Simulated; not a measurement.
# Si2B: what a guessed cell relaxes into

Aim: relax a trial structure of Si2B and see where it ends.

Computed with an electronic-structure code (DFT PBE, scalar-relativistic, plane waves, PAW, unless a step's input says otherwise).

## Step 1: The structure to begin with

It takes space group Cmmm (No. 65, orthorhombic). Conventional cell: a = 6.074 Å, b = 6.973 Å, c = 2.980 Å, α = 90.00°, β = 90.00°, γ = 90.00°. Si (site symmetry 2/m) is surrounded by 2 B at 2.31 Å. B (site symmetry mmm) is surrounded by 4 Si at 2.31 Å.

Structure file:

```
Si B
1.0
     3.03717   -3.48633    0.00000
     3.03717    3.48633    0.00000
     0.00000    0.00000    2.97998
Si B
2 1
Direct
  0.00000 0.50000 0.00000
  0.50000 0.00000 0.00000
  0.50000 0.50000 0.00000
```

A structure generator made this guess: random cell by space group and Wyckoff sites (Cmmm, No. 65). The dimensions are guesses.

## Step 2: The guess as it stands, on a coarse mesh

input.yaml

```yaml
crystal:
  lattice:
    - [3.0371708, -3.48632838, 0.0]
    - [3.0371708, 3.48632838, 0.0]
    - [0.0, 0.0, 2.97998403]
  atoms:
    - { symbol: Si, position: [0.0, 0.5, 0.0] }
    - { symbol: Si, position: [0.5, 0.0, 0.0] }
    - { symbol: B, position: [0.5, 0.5, 0.0] }
basis:
  ecutwfc: 420
kpoints:
  mp_grid: { grid: [4, 4, 6] }
hamiltonian:
  xc: pbe
scf:
  occupations: { method: gaussian, width: 0.1 }
  lower_state_search: "off"
output:
  forces: true
  stress: true
  eigenvalues: true
```

Command:

```sh
$ dft run input.yaml --threads 1 --pin off --max-ram 2560MiB --backend cpu --events-out ev --progress --plain --runs-dir out
```

Standard output:

```text
[... 32 lines left out ...]
SCF 1 converged in 7 iterations: F = -1423.299238 eV  dr2 = 1.51e-10
SCF converged after 7 iterations
Free energy (F): -1423.299238 eV
Harris-Foulkes:  -1423.299238 eV  (|F-HF|=1.04e-10)
Internal energy: -1423.287540 eV  (E = F + TS)
E sigma→0 (E₀):  -1423.293389 eV
Entropy (-TS):   -0.011698 eV (-3.899 meV/atom)
Fermi energy:    4.207168 eV
--- Per-component energies (eV) ---
  E_band       = -3.289324
  E_kinetic    = 108.455202
  E_local      = -97.006478  (includes V_loc(G=0)·N_el)
  E_nonlocal   = 62.988926
  E_hartree    = 24.629238
  E_xc         = -134.748713
  E_vxc        = -121.282077  (∫ρ·V_xc dr)
  E_paw        = -1102.013511  (= ΣΔE_a)
  E_vpaw       = -5.703327  (= ΣTr[D̂ρ^β])
  E_aug_tail   = 0.000013  (compensation charges beyond the density's cutoff)
  E_ewald      = -285.592218
  E_smearing   = -0.011698  (= −TS)
  E_closure    = 0.000000  (closes the sum)
  Σ components = -1423.299238   (vs F -1423.299238, Δ=0.00e0)
--- Forces (eV/Å), atoms counted from 1 ---
  atom   1  Si    -0.00000000     0.00000000     0.00000000
  atom   2  Si     0.00000000     0.00000000     0.00000000
  atom   3  B     -0.00000000    -0.00000000     0.00000000
  max |Σ_I F_I| component: 7.83e-31 eV/Å
--- Stress (GPa, compression-positive) ---
      -16.729592       0.000000       0.000000
        0.000000     -14.295972       0.000000
        0.000000       0.000000     -18.866454
  P = ⅓ Tr σ = -16.6307 GPa (-166.307 kbar)
--- Band table (eV; the first three rows and the last of 28) ---
  k-point 0: bands = ["-6.6846", "-1.6044", "-0.3952", "0.4648", "1.3872", "4.6083", "6.9760", "7.5978", "8.6910", "10.6926"]
  k-point 1: bands = ["-6.3111", "-1.1886", "-0.1061", "0.7558", "1.7079", "4.5510", "4.9212", "7.8840", "8.9189", "9.0636"]
  k-point 2: bands = ["-5.3035", "-0.0015", "0.5968", "1.1917", "1.4653", "2.8632", "5.5842", "5.7274", "7.4829", "8.5957"]
  k-point 27: bands = ["-2.4062", "-2.2740", "-1.1632", "1.6454", "2.3491", "2.5949", "2.9260", "7.4962", "8.0700", "8.6533"]
```

Run time: 2 s. Hardware: 1 thread of Intel Xeon at 2.70GHz, shared host; peak memory 0.32 GiB.

Read-out: pressure -16.6 GPa, largest force 0.00 eV/Å, gap on this mesh none (metal). A guess like this is first relaxed loosely on the coarse mesh.

## Step 3: Coarse relaxation

input.yaml, as its differences from that of step 2:

```diff
@@ -22 +22,6 @@
   eigenvalues: true
+relax:
+  adjacent_minimum: "off"
+  f_tol: 0.04
+  max_steps: 70
+  cell: { stress_tol: 0.4 }
```

Command:

```sh
$ dft run input.yaml --threads 1 --pin off --max-ram 2560MiB --backend cpu --events-out ev --progress --plain --runs-dir out
```

Standard output:

```text
Warning: RAYON_NUM_THREADS=1 ignored (pool sized by the plan → 1); use --threads N
Engine: dft, x86_64-unknown-linux-gnu
Pseudopotentials: kind: paw
Pseudopotential: Si, paw, valence charge 4, recommended cutoff 420 eV (normal), Si.paw
Pseudopotential: B, paw, valence charge 3, recommended cutoff 420 eV (normal), B.paw
Functional definition: PBE
  parameter kappa = 0.804
  parameter beta = 0.06672455060314922
  exchange = pbe_x(kappa = kappa, mu = beta*pi^2/3)
  correlation = pbe_c(beta = beta)
Crystal: 3 atoms, lattice volume = 63.108 Å³
Basis set: ecut = 420 eV, 1217 PW (Γ), exchange–correlation on 64×64×40 points (8 copies of the dense FFT grid, shifted against one another)
Bands: 10, of which v1, the nominal top of the filled ones, is band 6 counted from 1 (5 counted from 0)
Symmetry: 8 space group operations
Space group: Cmmm (ITA 65), of the structure as read, at distance tolerance 4.0e-5 Å
k-points: 28 of 96
Non-local potential: Si, projectors of the file, l = 0: 2, l = 1: 2, l = 2: 2
Non-local potential: B, projectors of the file, l = 0: 2, l = 1: 2, l = 2: 1
PAW form: soft (Blöchl's): semilocal exchange-correlation on the pseudo side does not see the compensation charge
PAW one-centre angular grid: Si, 110 points (default); XC on 64 Gauss nodes
PAW one-centre angular grid: B, 110 points (default); XC on 64 Gauss nodes
Initial density: superposition of atomic densities (neutral atoms: chi_scale 0, normalization atom), corrected by the library's trained network
Initial wavefunctions: pseudopotential atomic-orbital guess
Functional: x = pbe(κ = 0.804, μ = 0.2195149727645171), c = pbe(β = 0.06672455060314922)
SCF iter   1: F=—  HF=-1423.301885 eV  |F-HF|=—  |Δ(HF+E_count)|=         —  Δρ=3.78e-3  dr2=1.26e-2  ethr=1.77e-3  ⟨swp⟩=5.5  Hψ=2009  notcnv=0
preconditioner: auto → none  [metal: Δε(μ)=0.066 eV  Ē_g=7.177 eV  σ=0.100 eV  W_gap=0.35  n_scr=6 (ndim 8)  ℏωp=15.5 eV  f_vac=0.000  D(μ)=2.21/eV (n_scr^D=18)  sad-step TF]
SCF iter   2: F=—  HF=-1423.300365 eV  |F-HF|=—  |Δ(HF+E_count)|=   1.52e-3  Δρ=2.29e-3  dr2=5.06e-3  ethr=1.14e-4  ⟨swp⟩=1.0  Hψ=504  notcnv=0
SCF iter   3: F=—  HF=-1423.299265 eV  |F-HF|=—  |Δ(HF+E_count)|=   1.10e-3  Δρ=4.86e-4  dr2=3.22e-4  ethr=4.60e-5  ⟨swp⟩=2.3  Hψ=429  notcnv=0
SCF iter   4: F=—  HF=-1423.299209 eV  |F-HF|=—  |Δ(HF+E_count)|=   5.52e-5  Δρ=1.60e-4  dr2=1.32e-5  ethr=2.93e-6  ⟨swp⟩=2.0  Hψ=384  notcnv=0
SCF iter   5: F=—  HF=-1423.299239 eV  |F-HF|=—  |Δ(HF+E_count)|=   2.91e-5  Δρ=3.70e-5  dr2=1.39e-6  ethr=1.20e-7  ⟨swp⟩=2.7  Hψ=437  notcnv=0
SCF iter   6: F=—  HF=-1423.299238 eV  |F-HF|=—  |Δ(HF+E_count)|=   3.14e-7  Δρ=1.02e-5  dr2=1.09e-7  ethr=1.26e-8  ⟨swp⟩=1.4  Hψ=309  notcnv=0
SCF iter   7: F=-1423.299238 eV  HF=-1423.299238 eV  |F-HF|=1.04e-10  |Δ(HF+E_count)|=   1.98e-8  Δρ=4.39e-7  dr2=1.52e-10  ethr=9.09e-10  ⟨swp⟩=4.8  Hψ=983  notcnv=0
SCF 1 converged in 7 iterations: F = -1423.299238 eV  dr2 = 1.52e-10
relax step   1: F+E_penalty+E_count = -1423.29923828 eV  Δ(F+E_penalty+E_count) = +0.000e0 eV  max|allowed force component| = 1.906e-30 eV/Å  Δτ_max = 0.0000 Å  P = -16.631 GPa  Ω = 63.108 Å³  (7 SCF iters, dr2 threshold 1.00e-7 eV, accepted)
Crystal: 3 atoms, lattice volume = 56.472 Å³
Basis set: ecut = 420 eV, 1111 PW (Γ), exchange–correlation on 64×64×40 points (8 copies of the dense FFT grid, shifted against one another)
Initial density: handed on by an earlier stage of this run
Initial wavefunctions: those handed on with the density
iter 1 solved again at ethr=6.04e-4 eV; its pass at ethr=3.10e-3 eV (dr2=6.64e-2 eV) is discarded
SCF iter   1: F=—  HF=-1424.019377 eV  |F-HF|=—  |Δ(HF+E_count)|=         —  Δρ=6.98e-3  dr2=6.65e-2  ethr=6.04e-4  ⟨swp⟩=1.0  Hψ=2450  notcnv=0
preconditioner: auto → none  [metal: Δε(μ)=0.028 eV  Ē_g=7.710 eV  σ=0.100 eV  W_gap=0.16  n_scr=6 (ndim 8)  ℏωp=16.4 eV  f_vac=0.000  D(μ)=1.99/eV (n_scr^D=10)]
SCF iter   2: F=—  HF=-1424.003833 eV  |F-HF|=—  |Δ(HF+E_count)|=   1.55e-2  Δρ=1.34e-3  dr2=1.14e-3  ethr=6.04e-4  ⟨swp⟩=2.6  Hψ=456  notcnv=0
SCF iter   3: F=—  HF=-1424.003665 eV  |F-HF|=—  |Δ(HF+E_count)|=   1.68e-4  Δρ=6.21e-4  dr2=2.00e-4  ethr=1.04e-5  ⟨swp⟩=1.4  Hψ=297  notcnv=0
SCF iter   4: F=—  HF=-1424.003654 eV  |F-HF|=—  |Δ(HF+E_count)|=   1.09e-5  Δρ=6.30e-5  dr2=1.44e-6  ethr=1.81e-6  ⟨swp⟩=2.1  Hψ=430  notcnv=0
iter 5 did not close the SCF: its close was put off for the readings that it lacked (scf_convergence_deferred on its scf_iter line)
SCF iter   5: F=-1424.003655 eV  HF=-1424.003655 eV  |F-HF|=3.57e-8  |Δ(HF+E_count)|=   7.85e-7  Δρ=8.14e-6  dr2=6.86e-8  ethr=1.31e-8  ⟨swp⟩=2.6  Hψ=415  notcnv=0
SCF iter   6: F=-1424.003655 eV  HF=-1424.003655 eV  |F-HF|=7.50e-11  |Δ(HF+E_count)|=   6.82e-9  Δρ=1.23e-6  dr2=1.16e-9  ethr=6.24e-10  ⟨swp⟩=2.4  Hψ=1075  notcnv=0
SCF 2 converged in 6 iterations: F = -1424.003655 eV  dr2 = 1.16e-9
relax step   2: F+E_penalty+E_count = -1424.00365459 eV  Δ(F+E_penalty+E_count) = -7.044e-1 eV  max|allowed force component| = 3.287e-31 eV/Å  Δτ_max = 0.0000 Å  P = -15.715 GPa  Ω = 56.472 Å³  energy of the carried Pulay correction = +1.578e-3 eV  (6 SCF iters, dr2 threshold 3.00e-7 eV, accepted)
Crystal: 3 atoms, lattice volume = 50.860 Å³
Basis set: ecut = 420 eV, 1011 PW (Γ), exchange–correlation on 64×64×40 points (8 copies of the dense FFT grid, shifted against one another)
iter 1 solved again at ethr=5.66e-4 eV; its pass at ethr=3.10e-3 eV (dr2=6.22e-2 eV) is discarded
SCF iter   1: F=—  HF=-1424.581924 eV  |F-HF|=—  |Δ(HF+E_count)|=         —  Δρ=7.20e-3  dr2=6.19e-2  ethr=5.66e-4  ⟨swp⟩=1.0  Hψ=2411  notcnv=0
preconditioner: auto → none  [metal: Δε(μ)=0.047 eV  Ē_g=8.262 eV  σ=0.100 eV  W_gap=0.26  n_scr=6 (ndim 8)  ℏωp=17.3 eV  f_vac=0.000  D(μ)=2.10/eV (n_scr^D=10)]
SCF iter   2: F=—  HF=-1424.567618 eV  |F-HF|=—  |Δ(HF+E_count)|=   1.43e-2  Δρ=1.38e-3  dr2=9.74e-4  ethr=5.62e-4  ⟨swp⟩=2.6  Hψ=448  notcnv=0
SCF iter   3: F=—  HF=-1424.567444 eV  |F-HF|=—  |Δ(HF+E_count)|=   1.75e-4  Δρ=6.56e-4  dr2=1.84e-4  ethr=8.85e-6  ⟨swp⟩=1.3  Hψ=303  notcnv=0
SCF iter   4: F=—  HF=-1424.567436 eV  |F-HF|=—  |Δ(HF+E_count)|=   7.13e-6  Δρ=6.13e-5  dr2=9.93e-7  ethr=1.67e-6  ⟨swp⟩=2.1  Hψ=429  notcnv=0
iter 5 did not close the SCF: its close was put off for the readings that it lacked (scf_convergence_deferred on its scf_iter line)
SCF iter   5: F=-1424.567437 eV  HF=-1424.567437 eV  |F-HF|=1.74e-9  |Δ(HF+E_count)|=   5.82e-7  Δρ=4.37e-6  dr2=1.26e-8  ethr=9.03e-9  ⟨swp⟩=2.6  Hψ=424  notcnv=0
SCF iter   6: F=-1424.567437 eV  HF=-1424.567437 eV  |F-HF|=1.68e-10  |Δ(HF+E_count)|=  1.73e-10  Δρ=8.00e-7  dr2=2.89e-10  ethr=1.14e-10  ⟨swp⟩=1.3  Hψ=867  notcnv=0
SCF 3 converged in 6 iterations: F = -1424.567437 eV  dr2 = 2.89e-10
relax step   3: F+E_penalty+E_count = -1424.56743707 eV  Δ(F+E_penalty+E_count) = -5.638e-1 eV  max|allowed force component| = 1.972e-31 eV/Å  Δτ_max = 0.0000 Å  P = -12.824 GPa  Ω = 50.860 Å³  energy of the carried Pulay correction = +3.058e-3 eV  (6 SCF iters, dr2 threshold 3.00e-7 eV, accepted)
[... 12 lines left out ...]
relax step   4: F+E_penalty+E_count = -1424.98418024 eV  Δ(F+E_penalty+E_count) = -4.167e-1 eV  max|allowed force component| = 6.327e-30 eV/Å  Δτ_max = 0.0000 Å  P = -10.127 GPa  Ω = 46.077 Å³  energy of the carried Pulay correction = +4.439e-3 eV  (6 SCF iters, dr2 threshold 3.00e-7 eV, accepted)
[... 12 lines left out ...]
relax step   5: F+E_penalty+E_count = -1425.18561945 eV  Δ(F+E_penalty+E_count) = -2.014e-1 eV  max|allowed force component| = 5.506e-31 eV/Å  Δτ_max = 0.0000 Å  P = -3.249 GPa  Ω = 42.370 Å³  energy of the carried Pulay correction = +5.597e-3 eV  (6 SCF iters, dr2 threshold 3.00e-7 eV, accepted)
[... 12 lines left out ...]
relax step   6: F+E_penalty+E_count = -1425.22159939 eV  Δ(F+E_penalty+E_count) = -3.598e-2 eV  max|allowed force component| = 2.136e-31 eV/Å  Δτ_max = 0.0000 Å  P = +1.310 GPa  Ω = 40.734 Å³  energy of the carried Pulay correction = +6.131e-3 eV  (6 SCF iters, dr2 threshold 3.00e-7 eV, accepted)
[... 12 lines left out ...]
relax step   7: F+E_penalty+E_count = -1425.22172961 eV  Δ(F+E_penalty+E_count) = -1.302e-4 eV  max|allowed force component| = 1.038e-30 eV/Å  Δτ_max = 0.0000 Å  P = +3.322 GPa  Ω = 40.180 Å³  energy of the carried Pulay correction = +6.314e-3 eV  (6 SCF iters, dr2 threshold 3.00e-7 eV, rejected (line search))
[... 11 lines left out ...]
relax step   8: F+E_penalty+E_count = -1425.23307424 eV  Δ(F+E_penalty+E_count) = -1.147e-2 eV  max|allowed force component| = 2.630e-31 eV/Å  Δτ_max = 0.0000 Å  P = +0.893 GPa  Ω = 40.875 Å³  energy of the carried Pulay correction = +6.083e-3 eV  (6 SCF iters, accepted)
[... 13 lines left out ...]
relax step   9: F+E_penalty+E_count = -1425.23438775 eV  Δ(F+E_penalty+E_count) = -1.314e-3 eV  max|allowed force component| = 1.578e-30 eV/Å  Δτ_max = 0.0000 Å  P = +0.246 GPa  Ω = 41.086 Å³  energy of the carried Pulay correction = +6.013e-3 eV  (6 SCF iters, dr2 threshold 3.00e-7 eV, accepted)
Basis set: ecut = 420 eV, 795 PW (Γ), exchange–correlation on 60×60×36 points (8 copies of the dense FFT grid, shifted against one another)
Initial wavefunctions: pseudopotential atomic-orbital guess (no wavefunctions were taken with the density)
iter 1 solved again at ethr=5.49e-8 eV; its pass at ethr=3.10e-3 eV (dr2=6.04e-6 eV) is discarded
SCF iter   1: F=—  HF=-1425.232757 eV  |F-HF|=—  |Δ(HF+E_count)|=         —  Δρ=1.63e-4  dr2=1.10e-6  ethr=5.49e-8  ⟨swp⟩=3.1  Hψ=2861  notcnv=0
preconditioner: auto → none  [metal: Δε(μ)=0.078 eV  Ē_g=9.500 eV  σ=0.100 eV  W_gap=0.41  n_scr=6 (ndim 8)  ℏωp=19.2 eV  f_vac=0.000  D(μ)=1.46/eV (n_scr^D=8)]
SCF iter   2: F=—  HF=-1425.232757 eV  |F-HF|=—  |Δ(HF+E_count)|=   9.44e-7  Δρ=8.35e-5  dr2=2.85e-7  ethr=9.99e-9  ⟨swp⟩=2.4  Hψ=428  notcnv=0
SCF iter   3: F=—  HF=-1425.232760 eV  |F-HF|=—  |Δ(HF+E_count)|=   2.60e-6  Δρ=8.32e-6  dr2=1.41e-8  ethr=2.59e-9  ⟨swp⟩=2.1  Hψ=432  notcnv=0
iter 4 did not close the SCF: its close was put off for the readings that it lacked (scf_convergence_deferred on its scf_iter line)
SCF iter   4: F=-1425.232760 eV  HF=-1425.232760 eV  |F-HF|=3.64e-12  |Δ(HF+E_count)|=   1.98e-8  Δρ=8.21e-7  dr2=1.62e-10  ethr=1.28e-10  ⟨swp⟩=2.3  Hψ=416  notcnv=0
iter 5 did not close the SCF: its close was put off for the readings that it lacked (scf_convergence_deferred on its scf_iter line)
SCF iter   5: F=-1425.232760 eV  HF=-1425.232760 eV  |F-HF|=1.82e-12  |Δ(HF+E_count)|=  5.75e-11  Δρ=1.19e-7  dr2=5.07e-12  ethr=1.47e-12  ⟨swp⟩=2.3  Hψ=427  notcnv=0
SCF iter   6: F=-1425.232760 eV  HF=-1425.232760 eV  |F-HF|=2.27e-13  |Δ(HF+E_count)|=  2.27e-13  Δρ=2.82e-8  dr2=1.20e-13  ethr=1.00e-12  ⟨swp⟩=1.5  Hψ=690  notcnv=0
SCF 10 converged in 6 iterations: F = -1425.232760 eV  dr2 = 1.20e-13
relax step  10: F+E_penalty+E_count = -1425.23276011 eV  Δ(F+E_penalty+E_count) = +1.628e-3 eV  max|allowed force component| = 5.177e-31 eV/Å  Δτ_max = 0.0000 Å  P = +0.201 GPa  Ω = 41.086 Å³  stress off target by 3.03e-1 GPa  SCF on the basis re-selected at this cell (its energy is not comparable with the rows above)  (6 SCF iters)
basis re-selected at this cell: Δ(F+E_penalty+E_count) = +1.628e-3 eV, ΔP = -0.045 GPa vs the last step (what re-selecting the basis moved, of the pressure what is left beyond the Pulay correction that the steps carried, after the strain that the cell walked since its last selection, with what the two solves' SCF thresholds leave and, on support functions, any second-order correction that the steps lacked; it is no measure of the basis error at this ecutwfc). The dense FFT grid was sized anew with the basis: this SCF ran on 30×30×18 points, the steps before it on 32×32×20, so part of this shift can come from that change (see relax.cell in the input reference). This SCF's stress stands 3.03e-1 GPa from its target on what of the cell is left free (relax.cell.stress_tol is 4.00e-1 GPa) and its largest allowed force component is 5.18e-31 eV/Å (relax.f_tol is 4.00e-2 eV/Å): within both
SCF converged after 6 iterations
Free energy (F): -1425.232760 eV
Harris-Foulkes:  -1425.232760 eV  (|F-HF|=2.27e-13)
Internal energy: -1425.225446 eV  (E = F + TS)
E sigma→0 (E₀):  -1425.229103 eV
Entropy (-TS):   -0.007314 eV (-2.438 meV/atom)
Fermi energy:    8.168202 eV
--- Per-component energies (eV) ---
  E_band       = 31.976537
  E_kinetic    = 127.810705
  E_local      = -59.935689  (includes V_loc(G=0)·N_el)
  E_nonlocal   = 63.475995
  E_hartree    = 19.745359
  E_xc         = -142.520850
  E_vxc        = -131.751538  (∫ρ·V_xc dr)
  E_paw        = -1103.581871  (= ΣΔE_a)
  E_vpaw       = -7.113665  (= ΣTr[D̂ρ^β])
  E_aug_tail   = 0.000011  (compensation charges beyond the density's cutoff)
  E_ewald      = -330.219106
  E_smearing   = -0.007314  (= −TS)
  E_closure    = 0.000000  (closes the sum)
  Σ components = -1425.232760   (vs F -1425.232760, Δ=0.00e0)
--- Forces (eV/Å), atoms counted from 1 ---
  atom   1  Si     0.00000000     0.00000000     0.00000000
  atom   2  Si     0.00000000     0.00000000     0.00000000
  atom   3  B      0.00000000     0.00000000     0.00000000
  max |Σ_I F_I| component: 8.14e-31 eV/Å
--- Stress (GPa, compression-positive) ---
        0.303473      -0.000000       0.000000
       -0.000000       0.215179      -0.000000
        0.000000      -0.000000       0.084802
  P = ⅓ Tr σ = 0.2012 GPa (2.012 kbar)
--- Band table (eV; the first three rows and the last of 28) ---
  k-point 0: bands = ["-5.3760", "1.4693", "1.9957", "3.5192", "4.7637", "6.9073", "11.2539", "14.5181", "15.1053", "16.0334"]
  k-point 1: bands = ["-4.7163", "2.0420", "2.6673", "4.0937", "5.3108", "7.5004", "10.4462", "11.9863", "15.0214", "16.2295"]
  k-point 2: bands = ["-2.7749", "3.5934", "4.6203", "5.0350", "5.6454", "7.1079", "9.1669", "12.4620", "12.9052", "13.9940"]
  k-point 27: bands = ["1.7176", "2.2250", "3.5650", "4.6909", "4.8245", "5.9524", "7.2476", "10.7608", "13.5800", "15.2955"]
--- Relaxed structure (9 steps of the walk, 8 accepted, 1 SCFs on fresh bases) ---
  F+E_penalty+E_count = -1425.23276011 eV   max|allowed force component| = 5.177e-31 eV/Å   (the final SCF, on the basis selected at the relaxed cell)
  cell:  # Å, volume = 41.0862 Å³
    - [2.569373045217606, -3.3282377266160124, 5.865215170111674e-17]
    - [2.569373045217606, 3.3282377266160124, 5.865215170111674e-17]
    - [5.754779263466684e-17, -1.7298503026106005e-33, 2.4022847693235065]
  atoms:
    - { symbol: Si, position: [-1.3671021815418964e-34, 0.5, 0.0] }
    - { symbol: Si, position: [0.5, -1.3671021815418964e-34, 0.0] }
    - { symbol: B, position: [0.5, 0.5, 0.0] }
```

It took 22 s on 1 thread of Intel Xeon at 2.70GHz, shared host; peak memory 0.34 GiB.

The steps of the relaxation:

| step | E - E(step 1) (eV/cell) | largest force component (eV/Å) | pressure (GPa) | volume (Å³) |
| --- | --- | --- | --- | --- |
| 1 | 0.0000 | 0.0000 | -16.63 | 63.11 |
| 2 | -0.7044 | 0.0000 | -15.72 | 56.47 |
| 3 | -1.2682 | 0.0000 | -12.82 | 50.86 |
| 4 | -1.6849 | 0.0000 | -10.13 | 46.08 |
| 5 | -1.8864 | 0.0000 | -3.25 | 42.37 |
| 6 | -1.9224 | 0.0000 | 1.31 | 40.73 |
| 7 | -1.9225 | 0.0000 | 3.32 | 40.18 |
| 8 | -1.9338 | 0.0000 | 0.89 | 40.88 |
| 9 | -1.9352 | 0.0000 | 0.25 | 41.09 |
| 10 | -1.9335 | 0.0000 | 0.20 | 41.09 |

Step 1 is the start. Step 10 repeats the geometry before it on a plane-wave basis chosen anew for that cell, so its energy need not be comparable with the rows above. Step 7 was tried and not accepted.

Lengths and angles in the start's conventional setting:

|  | before | after | change |
| --- | --- | --- | --- |
| a (Å) | 6.074 | 5.139 | -15.4 % |
| b (Å) | 6.973 | 6.656 | -4.5 % |
| c (Å) | 2.980 | 2.402 | -19.4 % |
| volume (Å³/atom) | 21.04 | 13.70 | -34.9 % |
| shortest distance (Å) | 2.312 | 2.102 | -9.1 % |
| space group (0.01 Å) | Cmmm | Cmmm | same |

Forces and stress were held to the start's 8 operations: a distortion of lower symmetry was not tested.

(Continued in part 2 of 2.)
